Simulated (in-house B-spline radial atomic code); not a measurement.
**Pb¹⁸⁺: binding energies from hole states**

Aim: the cost of two holes at once in Pb¹⁸⁺, against the sum of the two single holes.

The numbers are computed with in-house B-spline radial atomic code version 1 (Dirac-Hartree-Fock, average of configuration, Fermi nucleus, basis-set limit), except any that are marked as measured or tabulated.

### Step 1. The system

- element: lead (Z = 82)
- charge: +18
- electrons: 64
- configuration: [Kr] 4d10 4f14 5s2 5p2
- Hamiltonian: Dirac-Coulomb
- nucleus: Fermi, rms radius 5.501 fm

Outer shells as boxes (Hund's rule):

[Kr] 4d10 4f14 5s2 5p2
```
[Kr] core
4d [↑↓][↑↓][↑↓][↑↓][↑↓]
4f [↑↓][↑↓][↑↓][↑↓][↑↓][↑↓][↑↓]
5s [↑↓]
5p [↑ ][↑ ][  ]
```

The boxes draw the filling by Hund's rule, which heavy ions in jj coupling don't follow; these runs average over all states of the configuration.

Settings of the run:

```ini
Z = 82
electrons = 64.0
configuration = [Kr] 4d10 4f14 5s2 5p2
hamiltonian = dirac
method = hf
spin_polarised = False
nucleus = fermi
rms_radius = 5.5012
mass_number = 208
atomic_mass = 207.976652005
speed_of_light = 137.035999084
```

From the earlier run of the reference: total energy -20798.085330 hartree. Levels, eight at most:

| orbital | occupation | energy (eV) | <r> (bohr) |
| --- | --- | --- | --- |
| 4p3/2 | 4 | -1061.22 | 0.4165 |
| 4d3/2 | 4 | -849.31 | 0.4196 |
| 4d5/2 | 6 | -825.80 | 0.4300 |
| 4f5/2 | 6 | -550.12 | 0.4335 |
| 4f7/2 | 8 | -544.77 | 0.4388 |
| 5s1/2 | 2 | -515.07 | 0.7941 |
| 5p1/2 | 0.666667 | -468.73 | 0.8243 |
| 5p3/2 | 1.33333 | -438.59 | 0.8788 |

Single holes known from earlier runs (ΔSCF): 1s 88925.7 eV, 2s 16358.3 eV, 2p1/2 15690.3 eV, 3p1/2 3989.41 eV, 3d5/2 2905.93 eV, 5p 448.20 eV.

### Step 2. The 2p1/2 and 3p1/2 holes

In configurations, a minus sign after the shell means j = l − 1/2 and a plus sign j = l + 1/2; the count of electrons follows.

Settings: those of step 1 with these lines changed.

```diff
@@ -1,4 +1,4 @@
 Z = 82
-electrons = 64.0
-configuration = [Kr] 4d10 4f14 5s2 5p2
+electrons = 62.0
+configuration = 1s2 2s2 2p-1 2p+4 3s2 3p-1 3p+4 3d10 4s2 4p6 4d10 4f14 5s2 5p2
 hamiltonian = dirac
```

Results of the run (chosen fields of its result record, rounded):

```text
{
  "status": "converged",
  "scf [iteration, energy, orbital gradient]": [
    [1, -19868.6772601, 52.6],
    [2, -20025.0680635, 12.1],
    [3, -20066.0776529, 7.18],
    [4, -20070.3431028, 4.29],
    [5, -20070.5016782, 0.423],
    [6, -20070.5351336, 0.249],
    [7, -20070.5659491, 0.104],
    [8, -20070.5648781, 0.0147],
    [9, -20070.5650733, 0.000745],
    [10, -20070.5650737, 0.00019],
    [11, -20070.5650737, 8.2e-05],
    [12, -20070.5650737, 5.84e-06],
    [13, -20070.5650737, 3.04e-06],
    [14, -20070.5650737, 2.63e-07]
  ],
  "energy [hartree]": {"total": -20070.5650737, "kinetic": 23196.6483701, "nuclear": -49506.664818, "coulomb": 6573.25281849, "exact_exchange": -333.801444228},
  "breit [hartree]": {"gaunt": 24.52504, "retardation": -2.603167, "frequency_dependence": -0.5715923},
  "qed [hartree]": {"self_energy": 20.89541, "uehling": -4.429685, "wichmann_kroll": 0.2035385},
  "recoil [hartree]": 0.03400717,
  "total_with_corrections [hartree]": -20032.5115156,
  "orbitals [hartree, bohr; first row names the columns]": [
    ["name", "occ", "eps", "<r>"],
    ["1s1/2", 2.0, -3295.2033, 0.016039],
    ["2s1/2", 2.0, -617.55689, 0.066536],
    ["2p1/2", 1.0, -561.15298, 0.052301],
    ["2p3/2", 4.0, -513.82112, 0.063347],
    ["3s1/2", 2.0, -166.10273, 0.17165],
    ["3p1/2", 1.0, -191.64935, 0.16501],
    ["3p3/2", 4.0, -137.16019, 0.17769],
    ["3d3/2", 4.0, -119.65925, 0.154],
    ["3d5/2", 6.0, -116.1624, 0.15861],
    ["4s1/2", 2.0, -52.783663, 0.37529],
    ["4p1/2", 2.0, -47.91846, 0.37554],
    ["4p3/2", 4.0, -43.262554, 0.40603],
    ["4d3/2", 4.0, -35.422597, 0.4055],
    ["4d5/2", 6.0, -34.53694, 0.41484],
    ["4f5/2", 6.0, -24.136701, 0.40937],
    ["4f7/2", 8.0, -23.941307, 0.41369],
    ["5s1/2", 2.0, -21.622069, 0.76472],
    ["5p1/2", 0.66667, -19.847584, 0.78997],
    ["5p3/2", 1.3333, -18.641938, 0.83936]
  ],
  "sum_r [bohr^k]": {"-1": 603.7989, "1": 19.43529, "2": 9.485899},
  "energy_minus_base [hartree]": 727.520257,
  "energy_minus_base_with_corrections [hartree]": 724.695959
}
```

Wall time 2.1 s (1 thread, shared host).

energy_minus_base is the energy less that of the reference run.

### Step 3. The 2s and 5p holes

Settings: those of step 2 with these lines changed.

```diff
@@ -2,3 +2,3 @@
 electrons = 62.0
-configuration = 1s2 2s2 2p-1 2p+4 3s2 3p-1 3p+4 3d10 4s2 4p6 4d10 4f14 5s2 5p2
+configuration = 1s2 2s1 2p6 3s2 3p6 3d10 4s2 4p6 4d10 4f14 5s2 5p1
 hamiltonian = dirac
```

Result record:

```text
{
  "status": "converged",
  "scf [iteration, energy, orbital gradient]": [
    [1, -20000.4839413, 4.53],
    [2, -20128.3439198, 2.75],
    [3, -20175.0926643, 0.704],
    [4, -20178.9216047, 0.199],
    [5, -20179.1053281, 0.0968],
    [6, -20179.1770173, 0.00598],
    [7, -20179.1770635, 0.000392],
    [8, -20179.1770638, 4.08e-05],
    [9, -20179.1770638, 1.36e-06],
    [10, -20179.1770638, 3.59e-08]
  ],
  "energy [hartree]": {"total": -20179.1770638, "kinetic": 23344.2214789, "nuclear": -49882.7991755, "coulomb": 6701.95647033, "exact_exchange": -342.555837555},
  "breit [hartree]": {"gaunt": 26.07649, "retardation": -2.785772, "frequency_dependence": -0.5816312},
  "qed [hartree]": {"self_energy": 19.75863, "uehling": -4.195775, "wichmann_kroll": 0.1935162},
  "recoil [hartree]": 0.03141636,
  "total_with_corrections [hartree]": -20140.6801907,
  "orbitals [hartree, bohr; first row names the columns]": [
    ["name", "occ", "eps", "<r>"],
    ["1s1/2", 2.0, -3286.679, 0.016053],
    ["2s1/2", 1.0, -614.3117, 0.066828],
    ["2p1/2", 2.0, -589.70594, 0.054687],
    ["2p3/2", 4.0, -508.23233, 0.063515],
    ["3s1/2", 2.0, -163.90283, 0.17222],
    ["3p1/2", 2.0, -153.48638, 0.16274],
    ["3p3/2", 4.0, -134.83168, 0.17863],
    ["3d3/2", 4.0, -117.64139, 0.15481],
    ["3d5/2", 6.0, -113.61973, 0.15968],
    ["4s1/2", 2.0, -51.767438, 0.37854],
    ["4p1/2", 2.0, -47.047658, 0.37921],
    ["4p3/2", 4.0, -42.345136, 0.41034],
    ["4d3/2", 4.0, -34.573906, 0.41069],
    ["4d5/2", 6.0, -33.65919, 0.42084],
    ["4f5/2", 6.0, -23.332458, 0.41889],
    ["4f7/2", 8.0, -23.115259, 0.42411],
    ["5s1/2", 2.0, -21.216834, 0.77313],
    ["5p1/2", 0.33333, -19.562052, 0.79848],
    ["5p3/2", 0.66667, -18.365638, 0.84974]
  ],
  "sum_r [bohr^k]": {"-1": 608.3824, "1": 19.0339, "2": 9.035703},
  "energy_minus_base [hartree]": 618.908266,
  "energy_minus_base_with_corrections [hartree]": 616.527284
}
```

It took 1.6 s on 1 thread, shared host.

### Step 4. The 1s and 3d5/2 holes

Settings: those of step 3 with these lines changed.

```diff
@@ -2,3 +2,3 @@
 electrons = 62.0
-configuration = 1s2 2s1 2p6 3s2 3p6 3d10 4s2 4p6 4d10 4f14 5s2 5p1
+configuration = 1s1 2s2 2p6 3s2 3p6 3d-4 3d+5 4s2 4p6 4d10 4f14 5s2 5p2
 hamiltonian = dirac
```

Result record:

```text
{
  "status": "converged",
  "scf [iteration, energy, orbital gradient]": [
    [1, -17215.1175859, 4.88],
    [2, -17361.9294885, 3.1],
    [3, -17413.7803625, 0.805],
    [4, -17418.2090313, 0.218],
    [5, -17418.4327541, 0.108],
    [6, -17418.5167776, 0.0043],
    [7, -17418.5168756, 0.000409],
    [8, -17418.5168762, 3.53e-05],
    [9, -17418.5168762, 1.34e-06],
    [10, -17418.5168762, 3.54e-08]
  ],
  "energy [hartree]": {"total": -17418.5168762, "kinetic": 20000.9638547, "nuclear": -43587.1982517, "coulomb": 6463.66473229, "exact_exchange": -295.947211485},
  "breit [hartree]": {"gaunt": 14.31619, "retardation": -1.915846, "frequency_dependence": -0.3079516},
  "qed [hartree]": {"self_energy": 12.9956, "uehling": -2.665222, "wichmann_kroll": 0.1226307},
  "recoil [hartree]": 0.02955351,
  "total_with_corrections [hartree]": -17395.9419221,
  "orbitals [hartree, bohr; first row names the columns]": [
    ["name", "occ", "eps", "<r>"],
    ["1s1/2", 1.0, -3329.2972, 0.016021],
    ["2s1/2", 2.0, -621.97864, 0.066202],
    ["2p1/2", 2.0, -601.63539, 0.054133],
    ["2p3/2", 4.0, -517.30689, 0.062999],
    ["3s1/2", 2.0, -167.17849, 0.17102],
    ["3p1/2", 2.0, -157.17439, 0.16111],
    ["3p3/2", 4.0, -137.6956, 0.17711],
    ["3d3/2", 4.0, -120.43725, 0.15349],
    ["3d5/2", 5.0, -116.24511, 0.15931],
    ["4s1/2", 2.0, -52.98263, 0.37423],
    ["4p1/2", 2.0, -48.329769, 0.37385],
    ["4p3/2", 4.0, -43.399031, 0.40498],
    ["4d3/2", 4.0, -35.511874, 0.40449],
    ["4d5/2", 6.0, -34.517399, 0.41406],
    ["4f5/2", 6.0, -24.135981, 0.40905],
    ["4f7/2", 8.0, -23.856011, 0.41507],
    ["5s1/2", 2.0, -21.673787, 0.76296],
    ["5p1/2", 0.66667, -19.942326, 0.78612],
    ["5p3/2", 1.3333, -18.678412, 0.83765]
  ],
  "sum_r [bohr^k]": {"-1": 531.5867, "1": 19.45203, "2": 9.468562},
  "energy_minus_base [hartree]": 3379.56845,
  "energy_minus_base_with_corrections [hartree]": 3361.26555
}
```

Wall time 1.7 s (1 thread, shared host).

### Step 5. The 5p and 5p holes

Settings: those of step 4 with these lines changed.

```diff
@@ -2,3 +2,3 @@
 electrons = 62.0
-configuration = 1s1 2s2 2p6 3s2 3p6 3d-4 3d+5 4s2 4p6 4d10 4f14 5s2 5p2
+configuration = 1s2 2s2 2p6 3s2 3p6 3d10 4s2 4p6 4d10 4f14 5s2
 hamiltonian = dirac
```

Result record:

```text
{
  "status": "converged",
  "scf [iteration, energy, orbital gradient]": [
    [1, -20609.6861528, 4.21],
    [2, -20720.87901, 2.4],
    [3, -20760.7453455, 0.651],
    [4, -20763.956916, 0.181],
    [5, -20764.1102135, 0.0824],
    [6, -20764.1699828, 0.00499],
    [7, -20764.1700349, 0.000356],
    [8, -20764.1700351, 3.32e-05],
    [9, -20764.1700351, 1.12e-06],
    [10, -20764.1700351, 3.53e-08]
  ],
  "energy [hartree]": {"total": -20764.1700351, "kinetic": 24153.6206809, "nuclear": -51449.6961539, "coulomb": 6896.85608983, "exact_exchange": -364.950651957},
  "breit [hartree]": {"gaunt": 27.55802, "retardation": -2.914454, "frequency_dependence": -0.5598753},
  "qed [hartree]": {"self_energy": 20.97268, "uehling": -4.453411, "wichmann_kroll": 0.2049683},
  "recoil [hartree]": 0.03281182,
  "total_with_corrections [hartree]": -20723.3292973,
  "orbitals [hartree, bohr; first row names the columns]": [
    ["name", "occ", "eps", "<r>"],
    ["1s1/2", 2.0, -3273.7328, 0.016054],
    ["2s1/2", 2.0, -605.44043, 0.066865],
    ["2p1/2", 2.0, -581.08931, 0.054937],
    ["2p3/2", 4.0, -500.45756, 0.06381],
    ["3s1/2", 2.0, -160.88848, 0.17354],
    ["3p1/2", 2.0, -149.95065, 0.16428],
    ["3p3/2", 4.0, -131.70321, 0.18035],
    ["3d3/2", 4.0, -114.00058, 0.1569],
    ["3d5/2", 6.0, -110.14824, 0.16179],
    ["4s1/2", 2.0, -50.693918, 0.38245],
    ["4p1/2", 2.0, -45.889829, 0.38422],
    ["4p3/2", 4.0, -41.325954, 0.41581],
    ["4d3/2", 4.0, -33.552475, 0.41821],
    ["4d5/2", 6.0, -32.684345, 0.4285],
    ["4f5/2", 6.0, -22.552076, 0.42991],
    ["4f7/2", 8.0, -22.353985, 0.43518],
    ["5s1/2", 2.0, -20.797437, 0.78238]
  ],
  "sum_r [bohr^k]": {"-1": 627.4945, "1": 18.59236, "2": 8.580732},
  "energy_minus_base [hartree]": 33.9152952,
  "energy_minus_base_with_corrections [hartree]": 33.8781774
}
```

Run time: 1.4 s. Hardware: 1 thread, shared host.

### Step 6. The 1s and 1s holes

Settings: those of step 5 with these lines changed.

```diff
@@ -2,3 +2,3 @@
 electrons = 62.0
-configuration = 1s2 2s2 2p6 3s2 3p6 3d10 4s2 4p6 4d10 4f14 5s2
+configuration = 2s2 2p6 3s2 3p6 3d10 4s2 4p6 4d10 4f14 5s2 5p2
 hamiltonian = dirac
```

Result record:

```text
{
  "status": "converged",
  "scf [iteration, energy, orbital gradient]": [
    [1, -13996.0327031, 4.89],
    [2, -14148.4318869, 3.03],
    [3, -14203.7459212, 0.778],
    [4, -14208.3882704, 0.219],
    [5, -14208.6135604, 0.111],
    [6, -14208.7014743, 0.00406],
    [7, -14208.7015634, 0.000466],
    [8, -14208.7015641, 4.36e-05],
    [9, -14208.7015641, 1.7e-06],
    [10, -14208.7015641, 3.66e-08]
  ],
  "energy [hartree]": {"total": -14208.7015641, "kinetic": 15950.5983737, "nuclear": -36208.971351, "coulomb": 6351.76267331, "exact_exchange": -302.091260131},
  "breit [hartree]": {"gaunt": 9.176005, "retardation": -0.9004734, "frequency_dependence": -0.03537943},
  "qed [hartree]": {"self_energy": 4.847841, "uehling": -0.8358074, "wichmann_kroll": 0.03846784},
  "recoil [hartree]": 0.02610849,
  "total_with_corrections [hartree]": -14196.3848015,
  "orbitals [hartree, bohr; first row names the columns]": [
    ["name", "occ", "eps", "<r>"],
    ["2s1/2", 2.0, -631.73831, 0.065654],
    ["2p1/2", 2.0, -615.30484, 0.053382],
    ["2p3/2", 4.0, -527.55123, 0.062302],
    ["3s1/2", 2.0, -169.10197, 0.16967],
    ["3p1/2", 2.0, -159.64484, 0.15929],
    ["3p3/2", 4.0, -139.66172, 0.17538],
    ["3d3/2", 4.0, -121.75389, 0.15196],
    ["3d5/2", 6.0, -117.42968, 0.15694],
    ["4s1/2", 2.0, -53.364678, 0.37199],
    ["4p1/2", 2.0, -48.826392, 0.37072],
    ["4p3/2", 4.0, -43.763372, 0.40211],
    ["4d3/2", 4.0, -35.702857, 0.4022],
    ["4d5/2", 6.0, -34.709773, 0.41248],
    ["4f5/2", 6.0, -24.029592, 0.4098],
    ["4f7/2", 8.0, -23.794895, 0.415],
    ["5s1/2", 2.0, -21.774502, 0.7595],
    ["5p1/2", 0.66667, -20.06939, 0.7811],
    ["5p3/2", 1.3333, -18.775357, 0.83326]
  ],
  "sum_r [bohr^k]": {"-1": 441.584, "1": 19.50325, "2": 9.422043},
  "energy_minus_base [hartree]": 6589.38377,
  "energy_minus_base_with_corrections [hartree]": 6560.82267
}
```

Wall time 1.5 s (1 thread, shared host).

### Step 7. Binding energies

| two holes | ΔSCF (eV) | less the two single holes (eV) |
| --- | --- | --- |
| 2p1/2 and 3p1/2 | 19796.8 | 117.12 |
| 2s and 5p | 16841.4 | 34.88 |
| 1s and 3d5/2 | 91962.7 | 131.11 |
| 5p and 5p | 922.88 | 26.48 |
| 1s and 1s | 179306.3 | 1454.85 |

**Reading.** Two holes cost more than the sum of each, because the second electron leaves a more charged ion. The excess runs from 26.5 eV (5p and 5p) to 1454.8 eV (1s and 1s); it tends to be largest where both holes are compact. Two partly filled shells share a symmetry and can mix in the average, which may lower the energy, in these hole states: 2p1/2 and 3p1/2; 2p1/2; 3p1/2. Values are for the free ion, measured from the vacuum level.
